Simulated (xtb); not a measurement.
# One shape, several levels: doublet CH5FOSn+

We compute a comparison of 3 runs (GFN2-xTB, GFN0-xTB, GFN1-xTB) of doublet CH5FOSn+. 

The results are computed with xtb 6.7.1.

15 further runs of the same task are left out: 15 set aside as unsound or not needed.

**1. Starting point**

CH5FOSn+ has 9 atoms, charge +1, and is taken as a doublet. SMILES of the parent species: `[CH3][SnH]([OH])[F]`. Geometry: relaxed at PBE0-D4/def2-TZVP. This is one conformer, not always the lowest. That shape belongs to the parent species and isn't relaxed for this state.

Bond lengths: C1–Sn2 2.120 Å, Sn2–O3 1.954 Å, Sn2–F4 1.928 Å, C1–H5 1.090 Å, C1–H6 1.090 Å, C1–H7 1.090 Å, Sn2–H8 1.697 Å, O3–H9 0.960 Å. Some angles: C1–Sn2–O3 112.2°, C1–Sn2–F4 104.4°, O3–Sn2–F4 104.6°, C1–Sn2–H8 121.5°, O3–Sn2–H8 105.6°, F4–Sn2–H8 107.3°, Sn2–C1–H5 109.8°, Sn2–C1–H6 110.0°, Sn2–C1–H7 108.7°, Sn2–O3–H9 113.8°.

**2. Energy and gradient at GFN2-xTB (run 1)**

xtb.inp

```
$chrg 1
$spin 1
$end
```

geom.xyz

```xyz
9
start
C     -0.34800     1.32090    -0.17260
Sn    -0.27120    -0.75740     0.23760
O      1.52740    -1.34640     0.72500
F     -0.61320    -1.59600    -1.46460
H     -1.36170     1.60340    -0.45580
H     -0.04360     1.88540     0.70850
H      0.32980     1.53910    -0.99760
H     -1.30870    -1.47700     1.37180
H      2.17770    -1.21840     0.03060
```

The run is started by

```sh
$ xtb --input xtb.inp --gfn 2 --grad -- geom.xyz > xtb.out 2> xtb.err
```

Standard output:

```text
* xtb version 6.7.1
[...]
          :  # basis functions                  27          :
[...]
          :  # electrons                        25          :
[...]
          :  Hamiltonian                  GFN2-xTB          :
[...]
          :  net charge                          1          :
          :  unpaired electrons                  1          :
[...]
   *** convergence criteria satisfied after 19 iterations ***
[...]
         ::                     SUMMARY                     ::
         :::::::::::::::::::::::::::::::::::::::::::::::::::::
         :: total energy             -15.036603198365 Eh    ::
         :: gradient norm              0.049724965422 Eh/a0 ::
         :: HOMO-LUMO gap              5.093899857893 eV    ::
         ::.................................................::
         :: SCC energy               -15.116372926862 Eh    ::
         :: -> isotropic ES            0.115728162075 Eh    ::
         :: -> anisotropic ES         -0.004342520282 Eh    ::
         :: -> anisotropic XC          0.003435564819 Eh    ::
         :: -> dispersion             -0.003287243287 Eh    ::
         :: repulsion energy           0.079769728497 Eh    ::
         :: add. restraining           0.000000000000 Eh    ::
         :: total charge               1.000000000000 e     ::
         :::::::::::::::::::::::::::::::::::::::::::::::::::::
[...]
        13        1.0013           -0.6635737             -18.0568 (HOMO)
        14                         -0.4763764             -12.9629 (LUMO)
[...]
     #   Z          covCN         q      C6AA      α(0)
     1   6 C        3.658    -0.094    22.608     6.824
     2  50 Sn       3.321     0.464   326.703    33.805
     3   8 O        1.578    -0.353    20.015     6.037
     4   9 F        0.709    -0.177    11.008     3.918
     5   1 H        0.926     0.179     1.210     1.720
     6   1 H        0.926     0.175     1.235     1.738
     7   1 H        0.927     0.185     1.178     1.697
     8   1 H        0.927     0.244     0.899     1.483
     9   1 H        0.828     0.377     0.526     1.137
[...]
     #   Z sym  total        # sym  WBO       # sym  WBO       # sym  WBO
 ---------------------------------------------------------------------------
     1   6 C    3.751 --     6 H    0.928     5 H    0.925     7 H    0.910
                             2 Sn   0.567     3 O    0.188     4 F    0.127
                             8 H    0.106
     2  50 Sn   3.083 --     3 O    1.012     4 F    0.927     1 C    0.567
                             8 H    0.440
     3   8 O    2.370 --     2 Sn   1.012     9 H    0.835     8 H    0.192
                             1 C    0.188     4 F    0.132
     4   9 F    1.359 --     2 Sn   0.927     8 H    0.165     3 O    0.132
                             1 C    0.127
     5   1 H    0.968 --     1 C    0.925
     6   1 H    0.969 --     1 C    0.928
     7   1 H    0.966 --     1 C    0.910
     8   1 H    0.910 --     2 Sn   0.440     3 O    0.192     4 F    0.165
[...]
molecular dipole:
                 x           y           z       tot (Debye)
 q only:       -0.403       0.688       0.630
   full:       -0.502       0.792       0.737       3.030
molecular quadrupole (traceless):
[...]
          | TOTAL ENERGY              -15.036603198365 Eh   |
          | GRADIENT NORM               0.049724965422 Eh/α |
          | HOMO-LUMO GAP               5.093899857893 eV   |
           -------------------------------------------------
[...]
```

Standard error:

```text
normal termination of xtb
```

Wall time 0.046 s (1 thread of Intel Xeon Platinum 8259CL at 2.50GHz (Skylake/Cascade Lake), shared host).

**3. Energy and gradient at GFN0-xTB (run 2)**

.CHRG

```
1
```

.UHF

```
1
```

struc.xyz

```xyz
9

C     -0.348000     1.320900    -0.172600
Sn    -0.271200    -0.757400     0.237600
O      1.527400    -1.346400     0.725000
F     -0.613200    -1.596000    -1.464600
H     -1.361700     1.603400    -0.455800
H     -0.043600     1.885400     0.708500
H      0.329800     1.539100    -0.997600
H     -1.308700    -1.477000     1.371800
H      2.177700    -1.218400     0.030600
```

The run is started by

```sh
$ xtb struc.xyz --gfn 0 --json --grad --parallel 1 > struc.out 2> xtb.err
```

Standard output (excerpt; [...] marks lines left out):

```text
* xtb version 6.7.1
[...]
          :  # basis functions                  32          :
[...]
          :  # electrons                        25          :
[...]
 Zeroth order Hamiltonian       ...        0 min,  0.000 sec ( 11.627%)
[...]
         ::                     SUMMARY                     ::
         :::::::::::::::::::::::::::::::::::::::::::::::::::::
         :: total energy             -12.595749560782 Eh    ::
         :: gradient norm              0.017105374560 Eh/a0 ::
         :: HOMO-LUMO gap              5.358385245658 eV    ::
         ::.................................................::
         :: H0 energy                -13.979014770300 Eh    ::
         :: repulsion energy           0.096063267720 Eh    ::
         :: electrostat energy         1.288646940615 Eh    ::
         :: -> Gsolv                   0.000000000000 Eh    ::
         ::    -> Gsasa                0.000000000000 Eh    ::
         ::    -> Gshift               0.000000000000 Eh    ::
         :: dispersion energy         -0.001444998817 Eh    ::
         :: short-range corr.         -0.000000000000 Eh    ::
         :: add. restraining           0.000000000000 Eh    ::
         :: total charge               1.000000000000 e     ::
         :::::::::::::::::::::::::::::::::::::::::::::::::::::
[...]
        13        1.0178           -0.4315081             -11.7419 (HOMO)
        14                         -0.2345911              -6.3835 (LUMO)
[...]
          | TOTAL ENERGY              -12.595749560782 Eh   |
          | GRADIENT NORM               0.017105374560 Eh/α |
          | HOMO-LUMO GAP               5.358385245658 eV   |
           -------------------------------------------------
[...]
```

Standard error:

```text
normal termination of xtb
```

It took 0.043 s on 1 thread of Intel Xeon Platinum 8259CL at 2.50GHz (Skylake/Cascade Lake), shared host.

**4. Energy and forces at GFN1-xTB (run 3)**

input.xyz

```xyz
9
CH5FOSn
C     -0.348000     1.320900    -0.172600
Sn    -0.271200    -0.757400     0.237600
O      1.527400    -1.346400     0.725000
F     -0.613200    -1.596000    -1.464600
H     -1.361700     1.603400    -0.455800
H     -0.043600     1.885400     0.708500
H      0.329800     1.539100    -0.997600
H     -1.308700    -1.477000     1.371800
H      2.177700    -1.218400     0.030600
```

The run is started by

```sh
$ xtb input.xyz --grad --json --gfn 1 -c 1 --uhf 1 | tee run.log
```

Standard output:

```text
* xtb version 6.7.1
[...]
          :  # basis functions                  32          :
[...]
          :  # electrons                        25          :
[...]
          :  Hamiltonian                  GFN1-xTB          :
[...]
          :  net charge                          1          :
          :  unpaired electrons                  1          :
[...]
   *** convergence criteria satisfied after 13 iterations ***
[...]
         ::                     SUMMARY                     ::
         :::::::::::::::::::::::::::::::::::::::::::::::::::::
         :: total energy             -16.561206766638 Eh    ::
         :: gradient norm              0.067122549449 Eh/a0 ::
         :: HOMO-LUMO gap              5.400958868258 eV    ::
         ::.................................................::
         :: SCC energy               -16.642392678104 Eh    ::
         :: -> electrostatic           0.168643904229 Eh    ::
         :: repulsion energy           0.083436112201 Eh    ::
         :: dispersion energy         -0.002250200734 Eh    ::
         :: halogen bond corr.         0.000000000000 Eh    ::
         :: add. restraining           0.000000000000 Eh    ::
         :: total charge               1.000000000118 e     ::
         :::::::::::::::::::::::::::::::::::::::::::::::::::::
[...]
        13        1.0000           -0.6983512             -19.0031 (HOMO)
        14                         -0.4998697             -13.6021 (LUMO)
[...]
     #   Z sym  total        # sym  WBO       # sym  WBO       # sym  WBO
 ---------------------------------------------------------------------------
     1   6 C    3.659 --     6 H    0.978     5 H    0.976     7 H    0.972
                             2 Sn   0.355     3 O    0.129     4 F    0.125
                             8 H    0.122
     2  50 Sn   2.642 --     3 O    0.977     4 F    0.874     8 H    0.431
                             1 C    0.355
     3   8 O    2.230 --     2 Sn   0.977     9 H    0.828     8 H    0.179
                             1 C    0.129     4 F    0.107
     4   9 F    1.282 --     2 Sn   0.874     8 H    0.166     1 C    0.125
                             3 O    0.107
     5   1 H    0.983 --     1 C    0.976
     6   1 H    0.983 --     1 C    0.978
     7   1 H    0.981 --     1 C    0.972
     8   1 H    0.905 --     2 Sn   0.431     3 O    0.179     4 F    0.166
[...]
          | TOTAL ENERGY              -16.561206766638 Eh   |
          | GRADIENT NORM               0.067122549449 Eh/α |
          | HOMO-LUMO GAP               5.400958868258 eV   |
           -------------------------------------------------
[...]
```

Standard error:

```text
normal termination of xtb
```

Wall time 0.039 s (1 thread of Intel Xeon Platinum 8259CL at 2.50GHz (Skylake/Cascade Lake), shared host).

**5. The series**

```
run     level  energy (Eh)  HOMO energy (eV)  LUMO energy (eV)  dispersion energy (kJ/mol)  wall time
  1  GFN2-xTB   -15.036603            -18.06            -12.96                       -8.63    0.046 s
  2  GFN0-xTB   -12.595750            -11.74             -6.38                       -3.79    0.043 s
  3  GFN1-xTB   -16.561207            -19.00            -13.60                       -5.91    0.039 s
```

**6. Summary of results**

```
                          quantity         value
               run 3: total energy  -16.56121 Eh
run 3: HOMO energy (partly filled)     -19.00 eV
                run 3: LUMO energy     -13.60 eV
          run 3: dispersion energy  -5.91 kJ/mol
   run 3: largest force on an atom    2.359 eV/Å
```

**Reading.** Force-field and semi-empirical energies have zeros of their own, so their totals don't compare. All runs together took 0.13 s, the longest 0.046 s.
